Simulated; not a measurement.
# BeHg: what a guessed cell relaxes into, part 4 of 4

Where does this trial cell of BeHg go when cell and atoms are let free?

DFT PBE, scalar-relativistic, plane waves, PAW.

### Step 6. Variant: ecutrho_ratio 12, chi_scale 0.3

Input file input.yaml:

```yaml
crystal:
  lattice:
    - [2.9777542958, 0.0, 0.0]
    - [0.0, 2.9777542958, 0.0]
    - [0.0, 0.0, 32.1300368876]
  atoms:
    - { symbol: Be, position: [0.0, 0.0, 0.2645499608] }
    - { symbol: Be, position: [0.5, 0.5, 0.2645499608] }
    - { symbol: Hg, position: [0.0, 0.5, 0.1857414818] }
    - { symbol: Hg, position: [0.5, 0.0, 0.3433584399] }
  periodic: [true, true, false]
basis:
  ecutwfc: 420
  ecutrho_ratio: 12
kpoints:
  mp_grid: { grid: [16, 16, 1] }
hamiltonian:
  xc: pbe
scf:
  occupations: { method: gaussian, width: 0.1 }
  initial_density: { chi_scale: 0.3 }
output:
  forces: true
  eigenvalues: true
  stress: true
relax:
  adjacent_minimum: "off"
  f_tol: 0.01
  max_steps: 80
  cell: { stress_2d_tol: 0.02 }
```

Started as:

```console
> dft run input.yaml --threads 1 --pin off --max-ram 2048MiB --backend cpu --events-out ev --progress --plain --runs-dir out
```

Log, shortened:

```text
Warning: crystal.periodic: the lattice vector that does not repeat stood 0.000° off the slab's normal, 32.130 Å along it as the deck builds it. The run solves the slab on a vector along the normal, 33.928 Å long, with every atom where it was (on the deck's vector they left 27.07 Å outside [...]
Warning: RAYON_NUM_THREADS=1 ignored (pool sized by the plan → 1); use --threads N
[...]
Pseudopotentials: kind: paw
Pseudopotential: Be, paw, valence charge 2, recommended cutoff 420 eV (normal), Be.paw
Pseudopotential: Hg, paw, valence charge 20, recommended cutoff 420 eV (normal), Hg.paw
[...]
  F+E_penalty+E_count = -27810.41783620 eV   max|allowed force component| = 1.749e-4 eV/Å   (the final SCF, on the basis selected at the relaxed cell)
  cell:  # Å, volume = 293.3210 Å³
    - [2.940284609875583, 7.275020833776152e-34, 1.8056809000372503e-116]
    - [7.275020833776152e-34, 2.940284609875583, -2.874058735692715e-115]
    - [2.0573894768616687e-115, -3.274697206230935e-114, 33.9284773557286]
  atoms:
    - { symbol: Be, position: [-5.836680756009971e-33, 1.3137568821760585e-35, 0.2505270104166704] }
    - { symbol: Be, position: [0.5, 0.5, 0.2505270104166704] }
    - { symbol: Hg, position: [5.8261959655079885e-33, 0.5, 0.17244813079747626] }
    - { symbol: Hg, position: [0.5, -1.7179897689994618e-35, 0.3286058900358645] }
```

Run time: 100 s. Hardware: 1 thread of Intel Xeon 6975P-C (Granite Rapids), shared host; peak memory 1.1 GiB.

```csv
run,ending,energy change,gap (eV),force (eV/Å),cycles,time
step 5,converged,0,0.00,0.00,-,83 s
variant,converged,0.0 meV/atom,0.00,0.00,-,100 s
```

Changing the numerical grids and start leaves the energy as it was (0.0 meV/atom).

### Step 7. Results

This closing draws on all 4 parts. Changes of volume or cell count from the first structure of part 1.

| quantity | value |
| --- | --- |
| symmetry at the end (tolerance 0.05 Å) | layer group p4/nmm (No. 64) |
| relaxed cell | a = 2.940 Å, b = 2.940 Å, γ = 90.0° |
| area | 2.16 Å²/atom |
| thickness between outermost nuclei | 5.30 Å |
| energy over the elements | +0.50 eV/atom |
| gap on the mesh | none (metal) |

The layer group p4/nmm (No. 64) is kept, and the area per atom shrinks by 45.3 % from the first guess. The formation energy is positive, so the separate elements lie lower. No finished test with a distortion of lower symmetry is shown, so the end may be a saddle point. These runs have no spin-orbit coupling; with Hg it would split and shift bands.
